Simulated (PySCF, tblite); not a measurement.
**C3H8OSeSi: geometry, infrared bands and NMR shifts**

Wanted: the infrared bands and NMR shifts of C3H8OSeSi (`CO[C@H]1C[SiH2][Se]1`), by calculation.

Computed with tblite 0.8.0 and PySCF 2.14.0, with density-fitted response routines of our own, on a single molecule in the gas phase. Atoms count from 0, in the outputs and in this text.

### 1 The molecule as given

14 atoms, charge 0, multiplicity 1; geometry from: force field or distance geometry start.

Bonds of the start (Å): C0–O1 1.38, O1–C2 1.41, C2–C3 1.50, C3–Si4 1.88, Si4–Se5 2.29, Se5–C2 1.94, C0–H6 1.13, C0–H7 1.12, C0–H8 1.09, C2–H9 1.12, C3–H10 1.13, C3–H11 1.12, Si4–H12 1.45, Si4–H13 1.46.

### 2 Geometry optimisation with GFN2-xTB

Job settings and geometry (Å):

```
{"job": {"kind": "relax", "xc": "GFN2-xTB", "basis": "xTB"}, "charge": 0, "multiplicity": 1}
C     -2.374600     0.108600     0.158400
O     -1.086700     0.343600    -0.275100
C     -0.127500     0.228300     0.746500
C      0.918600    -0.760800     0.310100
Si     2.435600     0.306100     0.029800
Se     0.974100     1.817200     0.941500
H     -3.029700     0.232500    -0.750200
H     -2.683600     0.940200     0.843700
H     -2.566000    -0.871300     0.596400
H     -0.542500    -0.021800     1.760500
H      1.092200    -1.604900     1.045000
H      0.681300    -1.256300    -0.667700
H      2.735900     0.579500    -1.362200
H      3.572200    -0.041400     0.881000
```

Run with:

```bash
> OMP_NUM_THREADS=1 python probes_run.py task.json out
```

This one command runs all jobs of the session in turn.

Log:

```text
step      E/eV     max force
  0    -529.54116    2.813
  1    -529.74252    0.913
  2    -529.79922    0.593
  3    -529.83282    0.398
  4    -529.84603    0.248
  5    -529.85205    0.183
  6    -529.85634    0.138
  7    -529.85908    0.124
  8    -529.86165    0.133
  9    -529.86410    0.173
 10    -529.86638    0.144
 11    -529.86843    0.119
 12    -529.87053    0.106
 13    -529.87272    0.146
 14    -529.87471    0.154
 15    -529.87641    0.136
 16    -529.87811    0.126
 17    -529.88025    0.128
 18    -529.88311    0.157
 19    -529.88651    0.174
 20    -529.89016    0.186
 21    -529.89436    0.199
 22    -529.90009    0.284
 23    -529.90759    0.321
 24    -529.91651    0.276
 25    -529.92603    0.322
 26    -529.93512    0.297
 27    -529.94551    0.276
 28    -529.95752    0.317
 29    -529.92930    1.093
 30    -529.96902    0.188
 31    -529.97221    0.190
 32    -529.97804    0.180
 33    -529.98136    0.179
 34    -529.99687    0.183
 35    -530.00050    0.148
 36    -530.00439    0.141
 37    -530.00681    0.135
 38    -530.01024    0.144
 39    -530.01279    0.140
 40    -530.01500    0.124
 41    -530.01684    0.116
 42    -530.01882    0.135
 43    -530.02066    0.087
 44    -530.02172    0.098
 45    -530.02277    0.096
 46    -530.02403    0.108
 47    -530.02558    0.121
 48    -530.02727    0.118
 49    -530.02899    0.129
 50    -530.03083    0.119
 51    -530.03281    0.096
 52    -530.03452    0.093
 53    -530.03579    0.098
 54    -530.03685    0.103
 55    -530.03778    0.116
 56    -530.03883    0.097
 57    -530.03996    0.088
 58    -530.04119    0.080
 59    -530.04214    0.088
 60    -530.04383    0.105
 61    -530.04554    0.109
 62    -530.04713    0.107
 63    -530.04828    0.084
 64    -530.04941    0.104
 65    -530.05041    0.160
 66    -530.05189    0.119
 67    -530.05301    0.045
 68    -530.05330    0.030
 69    -530.05343    0.027
 70    -530.05355    0.027
 71    -530.05369    0.030
 72    -530.05381    0.033
 73    -530.05393    0.031
 74    -530.05403    0.022
 75    -530.05413    0.021
 76    -530.05421    0.020
 77    -530.05427    0.019
 78    -530.05432    0.017
 79    -530.05437    0.012
 80    -530.05439    0.012
 81    -530.05441    0.013
 82    -530.05443    0.013
 83    -530.05447    0.017
 84    -530.05452    0.017
 85    -530.05457    0.016
 86    -530.05460    0.017
 87    -530.05463    0.017
 88    -530.05468    0.027
 89    -530.05478    0.042
 90    -530.05493    0.051
 91    -530.05512    0.046
 92    -530.05530    0.036
 93    -530.05550    0.031
 94    -530.05576    0.043
 95    -530.05616    0.072
 96    -530.05665    0.089
 97    -530.05717    0.083
 98    -530.05764    0.056
 99    -530.05794    0.111
100    -530.05859    0.056
101    -530.05900    0.030
102    -530.05919    0.042
103    -530.05932    0.038
104    -530.05949    0.037
105    -530.05976    0.028
106    -530.05987    0.025
107    -530.06000    0.024
108    -530.06011    0.026
109    -530.06027    0.030
110    -530.06044    0.031
111    -530.06056    0.024
112    -530.06063    0.016
113    -530.06068    0.019
114    -530.06072    0.019
115    -530.06076    0.017
116    -530.06079    0.014
117    -530.06081    0.013
118    -530.06083    0.009
```

Relaxation path: (not every step is listed)

```tsv
step	energy from step 0 (eV)	largest force (eV/Å)
0	0.0000	2.8132
1	-0.2014	0.9129
2	-0.2581	0.5934
3	-0.2917	0.3979
4	-0.3049	0.2484
5	-0.3109	0.1827
6	-0.3152	0.1382
7	-0.3179	0.1236
8	-0.3205	0.1327
18	-0.3419	0.1567
28	-0.4164	0.3166
38	-0.4691	0.1441
48	-0.4861	0.1177
58	-0.5000	0.0801
68	-0.5121	0.0300
78	-0.5132	0.0171
88	-0.5135	0.0271
98	-0.5165	0.0564
108	-0.5190	0.0258
113	-0.5195	0.0186
114	-0.5196	0.0186
115	-0.5196	0.0169
116	-0.5196	0.0139
117	-0.5196	0.0135
118	-0.5197	0.0094
```

Close pairs (by a distance rule), those that changed most:

```tsv
bond	before (Å)	after (Å)	change (Å)
C2–Se5	1.943	2.081	+0.138
C3–H10	1.133	1.088	-0.045
O1–C2	1.406	1.362	-0.045
C0–H6	1.127	1.087	-0.039
C3–H11	1.122	1.089	-0.033
C3–Si4	1.876	1.905	+0.029
C0–O1	1.379	1.406	+0.027
C2–H9	1.124	1.098	-0.025
```

The end geometry stands in the next job.

### 3 Vibrational analysis with GFN2-xTB

Job settings and geometry (Å):

```
{"job": {"kind": "ir", "xc": "GFN2-xTB", "basis": "xTB"}, "charge": 0, "multiplicity": 1}
C     -2.416027     0.284088     0.255574
O     -1.243145    -0.337178    -0.209711
C     -0.159317    -0.168840     0.597008
C      1.051956    -0.942969     0.091385
Si     2.362775     0.435891     0.179365
Se     0.568964     1.780846     0.595523
H     -3.188577     0.097420    -0.486683
H     -2.252132     1.365485     0.358760
H     -2.719833    -0.121797     1.227107
H     -0.390915    -0.358120     1.653824
H      1.230501    -1.840926     0.678994
H      0.848973    -1.251817    -0.932981
H      3.044137     0.730014    -1.074971
H      3.261962     0.327429     1.324664
```

Log:

```text
mode    cm-1     km/mol
  1      49.3      2.17
  2     127.1      5.62
  3     184.2      1.09
  4     241.7      2.49
  5     274.7      9.50
  6     340.9      8.89
  7     382.8     39.44
  8     454.9     32.27
  9     460.5      2.95
 10     484.5     15.49
 11     547.8     15.30
 12     599.2    326.99
 13     747.5    212.98
 14     754.4     97.29
 15     764.8     75.51
 16     948.8    163.90
 17    1045.1     14.50
 18    1079.3     79.44
 19    1118.0    159.59
 20    1126.9     34.32
 21    1145.6     34.66
 22    1200.3     32.65
 23    1228.3     62.18
 24    1308.7     42.74
 25    1401.8      6.33
 26    1455.5      2.99
 27    1456.6     10.04
 28    1468.6      4.06
 29    2278.7    264.44
 30    2299.7    256.87
 31    2854.2     41.83
 32    2892.4     27.86
 33    2927.6     35.25
 34    2998.7     30.77
 35    3007.1      3.22
 36    3036.0     12.01
```

Which atoms move in the most intense modes:

```tsv
cm⁻¹	km/mol	atoms
599	327.0	H13 43 %, H12 41 %
748	213.0	H13 46 %, H12 35 %
754	97.3	H11 27 %, C3 25 %, H10 19 %, H12 11 %
949	163.9	C2 26 %, O1 15 %, C3 14 %, H10 12 %
1079	79.4	H9 28 %, H11 22 %, C2 19 %, H10 12 %
1118	159.6	H9 24 %, O1 22 %, H11 17 %, C2 15 %
2279	264.4	H13 97 %
2300	256.9	H12 97 %
```

### 4 Nuclear shieldings: PBE0/pcSseg-1

Same as in step 3 but for these lines:

```diff
@@ -1,2 +1,2 @@
-{"job": {"kind": "ir", "xc": "GFN2-xTB", "basis": "xTB"}, "charge": 0, "multiplicity": 1}
+{"job": {"kind": "nmr", "xc": "PBE0", "basis": "pcSseg-1"}, "charge": 0, "multiplicity": 1}
 C     -2.416027     0.284088     0.255574
```

With the program's defaults for keys left out, this is: GIAO PBE0/pcSseg-1 NMR shielding, non-relativistic, gas phase.

Log:

```text
coarse grid: 54240 points
cycle   1  E = -2884.4117774538  dE = -3.427e-01  |g| = 8.300e-01  |ddm| = 3.496e+00
cycle   2  E = -2884.3599362973  dE =  5.184e-02  |g| = 8.397e-01  |ddm| = 1.089e+00
cycle   3  E = -2884.4704445824  dE = -1.105e-01  |g| = 2.553e-01  |ddm| = 8.047e-01
cycle   4  E = -2884.4812606776  dE = -1.082e-02  |g| = 4.703e-02  |ddm| = 2.117e-01
cycle   5  E = -2884.4816986286  dE = -4.380e-04  |g| = 2.181e-02  |ddm| = 6.235e-02
cycle   6  E = -2884.4817947399  dE = -9.611e-05  |g| = 4.091e-03  |ddm| = 2.065e-02
cycle   7  E = -2884.4817977814  dE = -3.041e-06  |g| = 1.779e-03  |ddm| = 5.419e-03
final grid: 112808 points
cycle   8  E = -2884.4818032172  dE =  1.364e-06  |g| = 2.850e-03  |ddm| = 4.903e-03
cycle   9  E = -2884.4817990233  dE =  4.194e-06  |g| = 4.862e-03  |ddm| = 7.992e-03
cycle  10  E = -2884.4818055145  dE = -6.491e-06  |g| = 3.307e-04  |ddm| = 5.039e-03
cycle  11  E = -2884.4818055337  dE = -1.920e-08  |g| = 4.524e-05  |ddm| = 2.570e-04
cycle  12  E = -2884.4818055341  dE = -3.824e-10  |g| = 7.894e-06  |ddm| = 4.008e-05
converged SCF energy = -2884.4818055341

GIAO shielding tensors (ppm)
atom      isotropic    diamagn.    paramagn.     s11        s22        s33       span
  0 C      128.407     245.401    -116.993     95.534    106.574    183.113     87.579
  1 O      238.005     398.315    -160.310    200.755    221.225    292.035     91.280
  2 C       90.407     245.931    -155.524     48.175     99.968    123.079     74.903
  3 C      158.787     251.224     -92.437    122.094    155.117    199.152     77.058
  4 Si     395.990     878.881    -482.892    336.561    403.243    448.166    111.605
  5 Se    1761.816    3003.875   -1242.059   1134.409   1516.465   2634.573   1500.164
  6 H       27.919      28.642      -0.724     23.775     25.474     34.508     10.733
  7 H       28.271      30.080      -1.809     23.943     27.947     32.923      8.980
  8 H       28.708      28.983      -0.275     25.031     25.818     35.275     10.244
  9 H       25.849      31.994      -6.145     20.768     26.218     30.560      9.792
 10 H       29.238      29.746      -0.508     24.952     26.151     36.612     11.660
 11 H       29.010      30.710      -1.701     25.560     27.789     33.679      8.119
 12 H       26.428      27.948      -1.520     22.438     24.021     32.826     10.388
 13 H       26.479      28.018      -1.539     22.667     24.454     32.317      9.650
```

It took 1.9 min on 1 thread of Intel Xeon at 2.50GHz, shared host; peak memory 0.74 GiB.

The references, computed at this level on geometries of the same kind, shield at (ppm): 1H TMS 31.72, 13C TMS 186.9, 29Si TMS 349.2, 17O H2O 336.1, 77Se Me2Se 1758. Their shielding less the atom's gives the shift. The references are single molecules in the gas phase, so shifts against H2O, NH3, PH3, H3PO4 or CFCl3 are not on the usual liquid scales and can be off by tens of ppm. Atoms listed in one row are averaged.

```tsv
atoms	environment	σ (ppm)	δ (ppm)
C2	sp3 CH bonded to O and Se	90.4	96.5
C0	methyl carbon bonded to O	128.4	58.5
C3	sp3 CH2 bonded to Si	158.8	28.1
H9	hydrogen on an sp3 CH bonded to O and Se	25.85	5.87
H12	hydrogen on a silicon bonded to C, Se, in a 4-membered ring	26.43	5.29
H13	hydrogen on a silicon bonded to C, Se, in a 4-membered ring	26.48	5.24
H6, H7, H8	hydrogen on a methyl carbon bonded to O	28.30	3.42
H11	hydrogen on an sp3 CH2 bonded to Si	29.01	2.71
H10	hydrogen on an sp3 CH2 bonded to Si	29.24	2.48
O1	ether oxygen	238.0	98.1
Si4	silicon bonded to C, Se, 2 H, in a 4-membered ring	396.0	-46.8
Se5	selenium bonded to C, Si, in a 4-membered ring	1762	-4
```

The run also stored atomic charges by several schemes (e):

```tsv
atoms	Mulliken	IAO	Hirshfeld	ESP fit
C0	-0.03	-0.21	-0.04	-0.35
O1	-0.45	-0.34	-0.12	-0.13
C2	0.02	0.04	0.05	-0.02
C3	-0.45	-0.55	-0.17	-0.55
Si4	0.68	0.66	0.31	0.58
Se5	-0.42	-0.25	-0.13	-0.33
```

Mayer bond orders: C0–O1 0.91, O1–C2 0.99, C2–C3 0.97, C3–Si4 0.91, Si4–Se5 0.99, Se5–C2 0.96.

Ring of atoms C2, C3, Si4, Se5: NICS(0) -1.9, NICS(1) -1.0, NICS(1)zz 7.7 ppm (means of both faces).

Orbitals, density, ELF and potential are computed afterwards from the orbital file.

Frontier orbitals at PBE0/pcSseg-1, with the share of their density that lies nearest to each atom:

```tsv
orbital	energy (eV)	lies on
HOMO	-6.40	Se5 82 %
LUMO	-0.27	Se5 38 %; C2 19 %; Si4 12 %
```

ELF in a plane through or near 5 of the atoms.

Ten even steps from ' ' (0.00) to '@' (1.00):
```
                                                        
                        ......                          
                    ..::==++==--..                      
                  ..--++##%%%%**--                      
                ..--++++--++##%%==    ::--              
              ..--++**::++----##--  ==@@@@**            
          ..::::==%%##::**--::**....@@@@@@%%..          
        ..::--  ..==%%++..--++==  ..@@@@@@**            
        ..--::--**--======####--  ..%%%%##--..          
        ..--::--##::==..--**++++======++::++--..        
          ::::::==%%@@++%%**--%%######--****==..        
            ..==%%%%::++**%%==**%%%%++--====::..        
              ..--++--..++==::::##%%==    ..            
                ..++####++..    ==++::                  
                ..++##**--..      ..                    
                  --++==..                              
                                                        
                                                        
                                                        
                                                        
```
The map spans 11.6 Å across and 8.8 Å up, centred on the molecule. Atoms in the plane (x, y in Å): C0 (2.4, 0.2), C3 (-1.1, -0.9), Si4 (-2.3, 0.5), Se5 (-0.5, 1.8), H7 (2.3, 1.3).

log10 of the density (e/Å³) in the same plane.

Values, 10 rows by 14 columns:
```
-4.0 -4.0 -4.0 -4.0 -3.9 -3.1 -2.7 -2.8 -3.4 -4.0 -4.0 -4.0 -4.0 -4.0
-4.0 -4.0 -4.0 -3.6 -2.6 -1.8 -1.4 -1.5 -2.1 -3.2 -3.9 -4.0 -4.0 -4.0
-4.0 -3.7 -2.9 -2.3 -1.6 -0.6  0.1 -0.2 -1.3 -1.9 -2.1 -3.0 -4.0 -4.0
-4.0 -3.0 -2.0 -1.1 -0.7 -0.2  1.5  0.1 -1.0 -0.6 -0.6 -2.0 -3.3 -4.0
-4.0 -2.7 -1.4 -0.5  1.7 -0.3 -0.3 -0.3 -0.9 -0.1  0.0 -1.3 -2.6 -4.0
-4.0 -2.9 -1.8 -0.9 -0.3  0.1  0.1  0.3  0.5  0.2  0.1 -0.9 -2.3 -3.9
-4.0 -3.6 -2.7 -1.8 -0.9  0.2  0.0 -0.6 -0.3 -0.7 -1.3 -1.8 -2.9 -4.0
-4.0 -4.0 -3.7 -2.7 -1.6 -0.6 -0.9 -1.7 -1.8 -2.1 -2.7 -3.1 -4.0 -4.0
-4.0 -4.0 -4.0 -3.9 -2.8 -2.2 -2.4 -2.9 -3.9 -4.0 -4.0 -4.0 -4.0 -4.0
-4.0 -4.0 -4.0 -4.0 -4.0 -3.8 -3.9 -4.0 -4.0 -4.0 -4.0 -4.0 -4.0 -4.0
```
The map spans 11.6 Å across and 8.8 Å up, centred on the molecule. Atoms in the plane (x, y in Å): C0 (2.4, 0.2), C3 (-1.1, -0.9), Si4 (-2.3, 0.5), Se5 (-0.5, 1.8), H7 (2.3, 1.3).

On the surface of density 0.002 e/bohr³ the electrostatic potential runs from -1.15 V near O1 to 1.19 V near Si4.

### 5 Outcome

```
                                                              quantity                                   value
                             strongest single infrared mode (GFN2-xTB)                    599 cm⁻¹, 327 km/mol
                                          zero-point energy (GFN2-xTB)                           63.9 kcal/mol
                                13C shifts against TMS (PBE0/pcSseg-1)                    96.5, 58.5, 28.1 ppm
1H shifts against TMS (PBE0/pcSseg-1, means over atoms taken as alike)  5.87, 5.29, 5.24, 3.42, 2.71, 2.48 ppm
                                17O shifts against H2O (PBE0/pcSseg-1)                                98.1 ppm
                               29Si shifts against TMS (PBE0/pcSseg-1)                               -46.8 ppm
                             77Se shifts against Me2Se (PBE0/pcSseg-1)                                  -4 ppm
                                 surface potential, least and greatest                      -1.15 V and 1.19 V
```

**Reading.** Over 118 steps the energy fell by 0.520 eV; of the close pairs, C2–Se5 changed most, 1.943 to 2.081 Å. No mode is imaginary among the 36: a minimum at this level. The strongest single mode, at 599 cm⁻¹, moves mainly H13 and H12. GFN2-xTB is a fitted tight-binding method: band positions and strengths are rough. Its intensities can rank the bands wrongly. C2 (sp3 CH bonded to O and Se) lies farthest downfield among carbon, at 96.5 ppm; deshielded by the electronegative neighbour. H9 (hydrogen on an sp3 CH bonded to O and Se) lies farthest downfield among hydrogen, at 5.87 ppm; its carbon carries O, which withdraws density. At PBE0/pcSseg-1: The largest span, 1500 ppm, is at Se5, where the paramagnetic term is -1242 ppm. Spin-orbit coupling is left out, which matters for shieldings and couplings at and beside the heavy atoms.
